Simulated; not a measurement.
# ZrTlF6: further runs on a relaxed guess, part 4 of 4

The task, for ZrTlF6: measure the bulk modulus from energies at several volumes.

DFT PBE, scalar-relativistic, plane waves, PAW. The steps go on from the part before.

### 6 Volume × 1.06

input.yaml reads:

```yaml
crystal:
  lattice:
    - [0.0, 4.5333991637, 4.5333991637]
    - [4.5333991637, 0.0, 4.5333991637]
    - [4.5333991637, 4.5333991637, 0.0]
  atoms:
    - { symbol: Zr, position: [0.0, 0.0, 0.0] }
    - { symbol: Tl, position: [0.5, 0.5, 0.5] }
    - { symbol: F, position: [0.7736849509, 0.2263150491, 0.2263150491] }
    - { symbol: F, position: [0.2263150491, 0.7736849509, 0.7736849509] }
    - { symbol: F, position: [0.2263150491, 0.7736849509, 0.2263150491] }
    - { symbol: F, position: [0.7736849509, 0.2263150491, 0.7736849509] }
    - { symbol: F, position: [0.2263150491, 0.2263150491, 0.7736849509] }
    - { symbol: F, position: [0.7736849509, 0.7736849509, 0.2263150491] }
basis:
  ecutwfc: 420
kpoints:
  mp_grid: { grid: [8, 8, 8] }
hamiltonian:
  xc: pbe
scf:
  occupations: { method: gaussian, width: 0.1 }
output:
  forces: true
  stress: true
  eigenvalues: true
relax:
  adjacent_minimum: "off"
  f_tol: 0.01
  max_steps: 30
```

Run with:

```console
$ dft run input.yaml --threads 1 --pin off --max-ram 2048MiB --backend cpu --events-out ev --progress --plain --runs-dir out
```

Output:

```text
Warning: output.stress: scf.convergence.dr2_threshold = 1e-7 eV (the SCF's general default) is looser than the 8e-10 eV advised for a printed stress (1e-10 eV for each atom of the cell: 8). What an SCF threshold leaves in a stress goes as its square root, and in the free energy as the threshold itself, and one threshold admits the most on a small cell: of the crystals measured, under no hybrid functional and no lock of the moments, on runs that ended without the residual-converged pass, on stresses that held no estimate of that error, the worst erred by over 100 MPa in a component at 1e-7 eV an atom and by under 5 at 1e-10. Every solve of this run answers to scf.convergence.dr2_threshold, and the tensor of one is reported: a single SCF on the reported geometry and on this run's grids (its basis.xc_grid and basis.ecutrho_ratio typed), with scf.convergence.dr2_threshold at 8e-10 eV or tighter, prints it and tightens no other solve. Else set scf.convergence.dr2_threshold to 8e-10 eV or tighter. The threshold is an SCF's pass mark: one that does not reach it within its budget of iterations ends unconverged, or closes short of it on a stop that the run arms, and scf.convergence.dr2_threshold's page says what that costs each kind of run
Warning: RAYON_NUM_THREADS=1 ignored (pool sized by the plan → 1); use --threads N
Engine: dft, aarch64-unknown-linux-gnu
Pseudopotentials: kind: paw
Pseudopotential: Zr, paw, valence charge 12, recommended cutoff 420 eV (normal), Zr.paw
Pseudopotential: Tl, paw, valence charge 13, recommended cutoff 420 eV (normal), Tl.paw
Pseudopotential: F, paw, valence charge 7, recommended cutoff 420 eV (normal), F.paw
Functional definition: PBE
  parameter kappa = 0.804
  parameter beta = 0.06672455060314922
  exchange = pbe_x(kappa = kappa, mu = beta*pi^2/3)
  correlation = pbe_c(beta = beta)
Crystal: 8 atoms, lattice volume = 186.338 Å³
Basis set: ecut = 420 eV, 3695 PW (Γ), exchange–correlation on 90×90×90 points (8 copies of the dense FFT grid, shifted against one another)
Bands: 42, of which v1, the nominal top of the filled ones, is band 34 counted from 1 (33 counted from 0)
Symmetry: 48 space group operations
Space group: Fm-3m (ITA 225), of the structure as read, at distance tolerance 5.7e-5 Å
k-points: 29 of 512
Non-local potential: Zr, projectors of the file, l = 0: 3, l = 1: 2, l = 2: 2, l = 3: 2
Non-local potential: Tl, projectors of the file, l = 0: 2, l = 1: 2, l = 2: 2, l = 3: 1
Non-local potential: F, projectors of the file, l = 0: 2, l = 1: 2, l = 2: 1
PAW form: soft (Blöchl's): semilocal exchange-correlation on the pseudo side does not see the compensation charge
PAW one-centre angular grid: Zr, 590 points (default); XC on 64 Gauss nodes
PAW one-centre angular grid: Tl, 590 points (default); XC on 64 Gauss nodes
PAW one-centre angular grid: F, 110 points (default); XC on 64 Gauss nodes
Initial density: superposition of atomic densities (neutral atoms: chi_scale 0, normalization atom), corrected by the library's trained network
Initial wavefunctions: pseudopotential atomic-orbital guess
Functional: x = pbe(κ = 0.804, μ = 0.2195149727645171), c = pbe(β = 0.06672455060314922)
SCF iter   1: F=—  HF=-20484.998552 eV  |F-HF|=—  |Δ(HF+E_count)|=         —  Δρ=5.36e-3  dr2=4.52e-2  ethr=1.77e-3  ⟨swp⟩=5.5  Hψ=4613  notcnv=0
preconditioner: auto → LDOS  [metal: Δε(μ)=0.051 eV  Ē_g=15.657 eV  σ=0.100 eV  W_gap=0.28  n_scr=50 (ndim 8)  ℏωp=21.9 eV  f_vac=0.382  D(μ)=4.41/eV (n_scr^D=26)  β→1.0]
SCF iter   2: F=—  HF=-20484.991999 eV  |F-HF|=—  |Δ(HF+E_count)|=   6.55e-3  Δρ=3.01e-3  dr2=1.89e-2  ethr=6.74e-5  ⟨swp⟩=2.1  Hψ=2446  notcnv=0  defer=64
SCF iter   3: F=—  HF=-20484.990186 eV  |F-HF|=—  |Δ(HF+E_count)|=   1.81e-3  Δρ=2.53e-3  dr2=1.27e-2  ethr=2.82e-5  ⟨swp⟩=2.3  Hψ=2061  notcnv=0  defer=64
SCF iter   4: F=—  HF=-20484.988105 eV  |F-HF|=—  |Δ(HF+E_count)|=   2.08e-3  Δρ=1.14e-3  dr2=4.56e-3  ethr=1.90e-5  ⟨swp⟩=2.4  Hψ=1979  notcnv=0  defer=64
SCF iter   5: F=—  HF=-20484.986651 eV  |F-HF|=—  |Δ(HF+E_count)|=   1.45e-3  Δρ=4.51e-4  dr2=3.21e-4  ethr=6.80e-6  ⟨swp⟩=2.0  Hψ=1744  notcnv=0  defer=64
SCF iter   6: F=—  HF=-20484.986750 eV  |F-HF|=—  |Δ(HF+E_count)|=   9.87e-5  Δρ=5.97e-5  dr2=5.86e-6  ethr=4.79e-7  ⟨swp⟩=2.4  Hψ=2090  notcnv=0  defer=58
SCF iter   7: F=-20484.986751 eV  HF=-20484.986751 eV  |F-HF|=1.37e-7  |Δ(HF+E_count)|=   1.13e-6  Δρ=9.70e-6  dr2=1.07e-7  ethr=3.73e-9  ⟨swp⟩=9.0  Hψ=5134  notcnv=0
SCF 1 converged in 7 iterations: F = -20484.986751 eV  dr2 = 1.07e-7
relax step   1: F+E_penalty+E_count = -20484.98675143 eV  Δ(F+E_penalty+E_count) = +0.000e0 eV  max|allowed force component| = 2.669e-1 eV/Å  Δτ_max = 0.0000 Å  (7 SCF iters, dr2 threshold 2.50e-6 eV, accepted)
Initial density: handed on by an earlier stage of this run
Initial wavefunctions: those handed on with the density
iter 1 solved again at ethr=3.61e-6 eV; its pass at ethr=3.10e-3 eV (dr2=2.42e-3 eV) is discarded
SCF iter   1: F=—  HF=-20484.997651 eV  |F-HF|=—  |Δ(HF+E_count)|=         —  Δρ=1.87e-3  dr2=2.44e-3  ethr=3.61e-6  ⟨swp⟩=1.7  Hψ=3352  notcnv=0  defer=59
preconditioner: auto → LDOS  [metal: Δε(μ)=0.050 eV  Ē_g=15.684 eV  σ=0.100 eV  W_gap=0.27  n_scr=50 (ndim 8)  ℏωp=21.9 eV  f_vac=0.381  D(μ)=4.26/eV (n_scr^D=26)  β→1.0]
SCF iter   2: F=—  HF=-20484.997395 eV  |F-HF|=—  |Δ(HF+E_count)|=   2.57e-4  Δρ=3.40e-4  dr2=2.36e-4  ethr=3.61e-6  ⟨swp⟩=2.0  Hψ=2038  notcnv=0  defer=59
SCF iter   3: F=—  HF=-20484.997359 eV  |F-HF|=—  |Δ(HF+E_count)|=   3.55e-5  Δρ=1.83e-4  dr2=8.43e-5  ethr=3.52e-7  ⟨swp⟩=2.0  Hψ=2025  notcnv=0  defer=59
SCF iter   4: F=—  HF=-20484.997350 eV  |F-HF|=—  |Δ(HF+E_count)|=   9.40e-6  Δρ=1.54e-4  dr2=5.50e-5  ethr=1.26e-7  ⟨swp⟩=2.2  Hψ=1613  notcnv=0  defer=59
SCF iter   5: F=—  HF=-20484.997338 eV  |F-HF|=—  |Δ(HF+E_count)|=   1.13e-5  Δρ=7.77e-5  dr2=1.42e-5  ethr=8.21e-8  ⟨swp⟩=2.6  Hψ=1932  notcnv=0  defer=59
SCF iter   6: F=-20484.997333 eV  HF=-20484.997334 eV  |F-HF|=4.68e-7  |Δ(HF+E_count)|=   4.60e-6  Δρ=2.78e-5  dr2=9.82e-7  ethr=6.65e-9  ⟨swp⟩=9.4  Hψ=5147  notcnv=0
SCF 2 converged in 6 iterations: F = -20484.997333 eV  dr2 = 9.82e-7
relax step   2: F+E_penalty+E_count = -20484.99733322 eV  Δ(F+E_penalty+E_count) = -1.058e-2 eV  max|allowed force component| = 1.404e-2 eV/Å  Δτ_max = 0.0138 Å  (6 SCF iters, dr2 threshold 4.45e-6 eV, accepted)
SCF iter   1: F=—  HF=-20484.997281 eV  |F-HF|=—  |Δ(HF+E_count)|=         —  Δρ=9.49e-5  dr2=6.96e-6  ethr=8.70e-8  ⟨swp⟩=2.1  Hψ=2462  notcnv=0
preconditioner: auto → LDOS  [metal: Δε(μ)=0.050 eV  Ē_g=15.694 eV  σ=0.100 eV  W_gap=0.28  n_scr=50 (ndim 8)  ℏωp=21.9 eV  f_vac=0.381  D(μ)=4.26/eV (n_scr^D=26)  β→1.0]
SCF iter   2: F=—  HF=-20484.997362 eV  |F-HF|=—  |Δ(HF+E_count)|=   8.13e-5  Δρ=2.34e-5  dr2=5.25e-7  ethr=1.04e-8  ⟨swp⟩=2.0  Hψ=2246  notcnv=0
SCF iter   3: F=—  HF=-20484.997362 eV  |F-HF|=—  |Δ(HF+E_count)|=   3.68e-8  Δρ=1.08e-5  dr2=1.27e-7  ethr=1.49e-10  ⟨swp⟩=7.1  Hψ=5106  notcnv=0
SCF iter   4: F=-20484.997362 eV  HF=-20484.997362 eV  |F-HF|=7.09e-9  |Δ(HF+E_count)|=   1.89e-8  Δρ=2.35e-6  dr2=1.04e-8  ethr=1.49e-10  ⟨swp⟩=4.0  Hψ=3716  notcnv=0
SCF 3 converged in 4 iterations: F = -20484.997362 eV  dr2 = 1.04e-8
relax step   3: F+E_penalty+E_count = -20484.99736214 eV  Δ(F+E_penalty+E_count) = -2.892e-5 eV  max|allowed force component| = 1.206e-6 eV/Å  Δτ_max = 0.0007 Å  (4 SCF iters, accepted)
SCF converged after 4 iterations
Free energy (F): -20484.997362 eV
Harris-Foulkes:  -20484.997362 eV  (|F-HF|=7.09e-9)
Internal energy: -20484.976060 eV  (E = F + TS)
E sigma→0 (E₀):  -20484.986711 eV
Entropy (-TS):   -0.021302 eV (-2.663 meV/atom)
Fermi energy:    0.146960 eV
--- Per-component energies (eV) ---
  E_band       = -709.214421
  E_kinetic    = 1899.300504
  E_local      = -7654.708564  (includes V_loc(G=0)·N_el)
  E_nonlocal   = 833.789954
  E_hartree    = 2952.704021
  E_xc         = -865.882861
  E_vxc        = -939.435360  (∫ρ·V_xc dr)
  E_paw        = -14323.602833  (= ΣΔE_a)
  E_vpaw       = -753.581031  (= ΣTr[D̂ρ^β])
  E_aug_tail   = 0.012490  (compensation charges beyond the density's cutoff)
  E_ewald      = -3326.588772
  E_smearing   = -0.021302  (= −TS)
  E_closure    = -0.000000  (closes the sum)
  Σ components = -20484.997362   (vs F -20484.997362, Δ=0.00e0)
--- Forces (eV/Å), atoms counted from 1 ---
  atom   1  Zr     0.00000000    -0.00000000    -0.00000000
  atom   2  Tl    -0.00000000    -0.00000000    -0.00000000
  atom   3  F      0.00000121    -0.00000000    -0.00000000
  atom   4  F     -0.00000121     0.00000000     0.00000000
  atom   5  F      0.00000000     0.00000121     0.00000000
  atom   6  F     -0.00000000    -0.00000121    -0.00000000
  atom   7  F      0.00000000     0.00000000     0.00000121
  atom   8  F      0.00000000    -0.00000000    -0.00000121
  max |Σ_I F_I| component: 9.76e-19 eV/Å
--- Stress (GPa, compression-positive) ---
       -2.294418      -0.000000       0.000000
       -0.000000      -2.294418      -0.000000
        0.000000       0.000000      -2.294418
  P = ⅓ Tr σ = -2.2944 GPa (-22.944 kbar)
--- Band table (eV; the first three rows and the last of 29) ---
  k-point 0: bands = ["-48.0586", "-26.5048", "-26.5048", "-26.5048", "-21.5097", "-21.4494", "-21.4494", "-20.7032", "-20.7032", "-20.7032", "-9.3168", "-9.3168", "-9.2147", "-9.2147", "-9.2147", "-5.4603", "-4.0623", "-4.0623", "-3.4853", "-3.4853", "-3.4853", "-3.3350", "-3.3350", "-3.3350", "-2.4264", "-2.4264", "-2.4264", "-2.3221", "-2.3221", "-2.3221", "-1.9102", "-1.9102", "-1.9102", "-0.1143", "5.0588", "5.0588", "5.0588", "6.7149", "7.5760", "7.5760", "7.5760", "8.6149"]
  k-point 1: bands = ["-48.0586", "-26.5050", "-26.5048", "-26.5048", "-21.5036", "-21.4495", "-21.4495", "-20.7098", "-20.7032", "-20.7032", "-9.3097", "-9.3097", "-9.2145", "-9.2144", "-9.2144", "-5.4047", "-4.1892", "-4.1892", "-3.5165", "-3.4766", "-3.4766", "-3.3864", "-3.1962", "-3.1962", "-2.4782", "-2.4204", "-2.4204", "-2.3309", "-2.3309", "-2.3134", "-1.9255", "-1.9255", "-1.9194", "-0.0140", "5.0492", "5.0610", "5.0610", "6.5744", "7.3880", "7.3880", "7.7754", "8.8122"]
  k-point 2: bands = ["-48.0586", "-26.5055", "-26.5047", "-26.5047", "-21.4886", "-21.4496", "-21.4496", "-20.7263", "-20.7034", "-20.7034", "-9.2926", "-9.2926", "-9.2139", "-9.2137", "-9.2137", "-5.2472", "-4.4060", "-4.4060", "-3.7074", "-3.4489", "-3.4489", "-3.4290", "-2.9564", "-2.9564", "-2.5726", "-2.4199", "-2.4199", "-2.3361", "-2.3361", "-2.2906", "-1.9672", "-1.9672", "-1.9442", "0.2089", "5.0188", "5.0653", "5.0653", "6.3659", "7.0730", "7.0730", "8.0593", "9.1474"]
  k-point 28: bands = ["-48.0586", "-26.5053", "-26.5051", "-26.5051", "-21.4772", "-21.4645", "-21.4491", "-20.7188", "-20.7047", "-20.7047", "-9.3095", "-9.2848", "-9.2131", "-9.2131", "-9.2113", "-5.5524", "-4.5371", "-3.6665", "-3.4530", "-3.4530", "-3.2950", "-3.1879", "-3.1879", "-3.0569", "-2.5939", "-2.5939", "-2.5142", "-2.4162", "-2.3610", "-2.3610", "-2.0654", "-1.9944", "-1.9944", "-0.0219", "5.0721", "5.0721", "5.1232", "6.6182", "6.8747", "6.8747", "8.8430", "8.8588"]
--- Relaxed structure (3 steps of the walk, 3 accepted, 0 SCFs on fresh bases) ---
  F+E_penalty+E_count = -20484.99736214 eV   max|allowed force component| = 1.206e-6 eV/Å
  atoms:
    - { symbol: Zr, position: [2.0926392463321366e-20, -2.3915877100939022e-20, 7.473711594043599e-20] }
    - { symbol: Tl, position: [0.5, 0.5, 0.5] }
    - { symbol: F, position: [0.7751347282608567, 0.22486527173914322, 0.22486527173914328] }
    - { symbol: F, position: [0.22486527173914306, 0.7751347282608569, 0.7751347282608569] }
    - { symbol: F, position: [0.22486527173914322, 0.7751347282608567, 0.22486527173914328] }
    - { symbol: F, position: [0.7751347282608569, 0.22486527173914306, 0.7751347282608569] }
    - { symbol: F, position: [0.22486527173914322, 0.22486527173914322, 0.7751347282608567] }
    - { symbol: F, position: [0.7751347282608569, 0.7751347282608569, 0.22486527173914306] }
```

Wall time 61 s (1 thread of Arm Neoverse N1, shared host); peak memory 0.53 GiB.

Step by step:

| step | E - E(step 1) (eV/cell) | largest force component (eV/Å) |
| --- | --- | --- |
| 1 | 0.0000 | 0.2669 |
| 2 | -0.0106 | 0.0140 |
| 3 | -0.0106 | 0.0000 |

Step 1 is the start.

### 7 Variant: scf.algorithm direct_min, accuracy medium

input.yaml, as its differences from that of step 6:

```diff
@@ -22,6 +22,7 @@
   occupations: { method: gaussian, width: 0.1 }
+  algorithm: direct_min
 output:
   forces: true
+  eigenvalues: true
   stress: true
-  eigenvalues: true
 relax:
@@ -30 +31,2 @@
   max_steps: 30
+accuracy: medium
```

Run with:

```console
$ dft run input.yaml --threads 1 --pin off --max-ram 2048MiB --backend cpu --events-out ev --progress --plain --runs-dir out
```

Output, shortened:

```text
Warning: output.stress: scf.convergence.dr2_threshold = 1e-7 eV (the SCF's general default) is looser than the 8e-10 eV advised for a printed stress (1e-10 eV for each atom of the cell: 8). What an SCF threshold leaves in a stress goes as its square root, and in the free energy as the [...]
Warning: RAYON_NUM_THREADS=1 ignored (pool sized by the plan → 1); use --threads N
[...]
[... 3 set-up lines as earlier in the session ...]
[...]
  atoms:
    - { symbol: Zr, position: [-2.630746481103332e-19, -1.1957938550469621e-19, 1.255583547799317e-19] }
    - { symbol: Tl, position: [0.5, 0.5, 0.5] }
    - { symbol: F, position: [0.7751351634906904, 0.22486483650930955, 0.22486483650930955] }
    - { symbol: F, position: [0.22486483650930944, 0.7751351634906906, 0.7751351634906904] }
    - { symbol: F, position: [0.22486483650930955, 0.7751351634906904, 0.22486483650930955] }
    - { symbol: F, position: [0.7751351634906906, 0.22486483650930944, 0.7751351634906904] }
    - { symbol: F, position: [0.22486483650930955, 0.22486483650930955, 0.7751351634906904] }
    - { symbol: F, position: [0.7751351634906906, 0.7751351634906906, 0.22486483650930944] }
```

Run time: 2.2 min. Hardware: 1 thread of Arm Neoverse N1, shared host; peak memory 0.77 GiB.

| run | ending | energy change | pressure (GPa) | gap (eV) | force (eV/Å) | cycles | time |
| --- | --- | --- | --- | --- | --- | --- | --- |
| step 6 | converged | 0 | -2.3 | 0.00 | 0.00 | - | 61 s |
| variant | converged | 0.0 meV/atom | -2.3 | 0.00 | 0.00 | - | 2.2 min |

The changed solver doesn't alter the result here (within 0.5 meV/atom). Cost: 2.2 min against 61 s.

### 8 Volume × 0.91

input.yaml reads:

```yaml
crystal:
  lattice:
    - [0.0, 4.3085962837, 4.3085962837]
    - [4.3085962837, 0.0, 4.3085962837]
    - [4.3085962837, 4.3085962837, 0.0]
  atoms:
    - { symbol: Zr, position: [0.0, 0.0, 0.0] }
    - { symbol: Tl, position: [0.5, 0.5, 0.5] }
    - { symbol: F, position: [0.7696868091, 0.2303131909, 0.2303131909] }
    - { symbol: F, position: [0.2303131909, 0.7696868091, 0.7696868091] }
    - { symbol: F, position: [0.2303131909, 0.7696868091, 0.2303131909] }
    - { symbol: F, position: [0.7696868091, 0.2303131909, 0.7696868091] }
    - { symbol: F, position: [0.2303131909, 0.2303131909, 0.7696868091] }
    - { symbol: F, position: [0.7696868091, 0.7696868091, 0.2303131909] }
basis:
  ecutwfc: 420
kpoints:
  mp_grid: { grid: [8, 8, 8] }
hamiltonian:
  xc: pbe
scf:
  occupations: { method: gaussian, width: 0.1 }
output:
  forces: true
  stress: true
  eigenvalues: true
relax:
  adjacent_minimum: "off"
  f_tol: 0.01
  max_steps: 30
```

Run with:

```console
$ dft run input.yaml --threads 1 --pin off --max-ram 2048MiB --backend cpu --events-out ev --progress --plain --runs-dir out
```

Output, shortened:

```text
Warning: output.stress: scf.convergence.dr2_threshold = 1e-7 eV (the SCF's general default) is looser than the 8e-10 eV advised for a printed stress (1e-10 eV for each atom of the cell: 8). What an SCF threshold leaves in a stress goes as its square root, and in the free energy as the [...]
Warning: RAYON_NUM_THREADS=1 ignored (pool sized by the plan → 1); use --threads N
[...]
[... 3 set-up lines as earlier in the session ...]
[...]
  atoms:
    - { symbol: Zr, position: [-1.5727311476524088e-19, 4.718193442957228e-20, 5.03273967248771e-20] }
    - { symbol: Tl, position: [0.5, 0.5, 0.5] }
    - { symbol: F, position: [0.7684760366988672, 0.23152396330113278, 0.23152396330113278] }
    - { symbol: F, position: [0.23152396330113278, 0.7684760366988672, 0.7684760366988672] }
    - { symbol: F, position: [0.23152396330113278, 0.7684760366988672, 0.23152396330113278] }
    - { symbol: F, position: [0.7684760366988672, 0.23152396330113278, 0.7684760366988672] }
    - { symbol: F, position: [0.2315239633011328, 0.2315239633011328, 0.7684760366988672] }
    - { symbol: F, position: [0.7684760366988672, 0.7684760366988672, 0.23152396330113278] }
```

Run time: 52 s. Hardware: 1 thread of Arm Neoverse N1, shared host; peak memory 0.51 GiB.

The steps of the relaxation:

| step | energy from step 1 (eV/cell) | largest force component (eV/Å) |
| --- | --- | --- |
| 1 | 0.0000 | 0.3107 |
| 2 | -0.0096 | 0.0263 |
| 3 | -0.0097 | 0.0001 |

Step 1 is the start.

### 9 Equation of state

| volume (Å³/atom) | energy above the lowest point (meV/atom) | pressure (GPa) | gap on the mesh (eV) |
| --- | --- | --- | --- |
| 19.996 | 33.0 | 5.98 | 0.00 |
| 20.655 | 13.6 | 3.57 | 0.00 |
| 21.315 | 3.1 | 1.59 | 0.00 |
| 21.974 | 0.0 | 0.00 | 0.00 |
| 22.633 | 2.8 | -1.28 | 0.00 |
| 23.292 | 10.2 | -2.29 | 0.00 |

### 10 Results

What follows sums up all 4 parts.

```
                     quantity          value
equilibrium volume of the fit  21.97 Å³/atom
                 bulk modulus         47 GPa
      its pressure derivative            6.2
```

The fit puts the minimum at 21.97 Å³/atom with B = 47 GPa and B' = 6.2. Spin-orbit coupling is left out for Tl. The final runs have no spin polarisation, so no magnetic state was tried and one may lie lower.
